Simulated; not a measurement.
# Sn2SeS: the cost of one run

Computed with an electronic-structure code (DFT PBE, scalar-relativistic, plane waves, PAW, unless a step's input says otherwise).

### Step 1. The starting structure

The structure is tetragonal, space group P4/mmm (No. 123). The conventional cell has a = 4.214 Å, b = 4.214 Å, c = 5.962 Å, α = 90.00°, β = 90.00°, γ = 90.00°. Sn (site symmetry 4/mmm) is surrounded by 4 Se at 2.98 Å and 2 S at 2.98 Å. Around Sn (site symmetry 4/mmm) lie 4 S at 2.98 Å and 2 Se at 2.98 Å. Se (site symmetry 4/mmm) is surrounded by 6 Sn at 2.98 Å. S (site symmetry 4/mmm) is surrounded by 6 Sn at 2.98 Å.

Structure file:

```cif
data_structure
_symmetry_space_group_name_H-M 'P 1'
_symmetry_Int_Tables_number 1
_cell_length_a 4.2138
_cell_length_b 4.2138
_cell_length_c 5.9623
_cell_angle_alpha 90.000
_cell_angle_beta 90.000
_cell_angle_gamma 90.000
_cell_volume 105.87
loop_
_atom_site_label
_atom_site_type_symbol
_atom_site_fract_x
_atom_site_fract_y
_atom_site_fract_z
_atom_site_occupancy
Sn1 Sn 0.00000 0.00000 0.00000 1
Sn2 Sn 0.50000 0.50000 0.50000 1
Se1 Se 0.50000 0.50000 0.00000 1
S1 S 0.00000 0.00000 0.50000 1
```

The cell was relaxed beforehand at this level, from a generated guess; it is a trial structure. At a tolerance of 0.02 Å it has space group P4/mmm (No. 123); it has 26.47 Å³/atom, an uncorrected energy of -0.41 eV/atom over the elements.

### Step 2. Static run: bands, density of states and charges

File input.yaml:

```yaml
crystal:
  lattice:
    - [4.2138185599, 0.0, 0.0]
    - [0.0, 4.2138185599, 0.0]
    - [0.0, 0.0, 5.962284501]
  atoms:
    - { symbol: Sn, position: [0.0, 0.0, 0.0] }
    - { symbol: Sn, position: [0.5, 0.5, 0.5] }
    - { symbol: Se, position: [0.5, 0.5, 0.0] }
    - { symbol: S, position: [0.0, 0.0, 0.5] }
basis:
  ecutwfc: 420
kpoints:
  mp_grid: { grid: [8, 8, 6] }
  band_path:
    path:
      - [[0.0, 0.0, 0.0], [0.0, 0.5, 0.0], [0.5, 0.5, 0.0], [0.0, 0.0, 0.0], [0.0, 0.0, 0.5], [0.0, 0.5, 0.5], [0.5, 0.5, 0.5], [0.0, 0.0, 0.5]]
      - [[0.0, 0.5, 0.0], [0.0, 0.5, 0.5]]
      - [[0.5, 0.5, 0.0], [0.5, 0.5, 0.5]]
    npoints: 14
hamiltonian:
  xc: pbe
scf:
  occupations: { method: gaussian, width: 0.01 }
  n_extra_bands: 10
output:
  forces: true
  stress: true
  eigenvalues: true
  populations: true
  dos: { projected: true, de: 0.02, nscf_kmesh: { grid: [10, 10, 8] } }
  bader: true
  write_density: true
  write_potential: true
  elf: true
  volumetric_format: npy
```

On the command line:

```console
$ dft run input.yaml --threads 1 --pin off --max-ram 2560MiB --backend cpu --events-out ev --progress --plain --runs-dir out
```

Q: Estimate wall time and peak memory on 1 thread of Intel Xeon Platinum 8488C (Sapphire Rapids), shared host.

About 48 s, with a peak of 0.62 GiB.
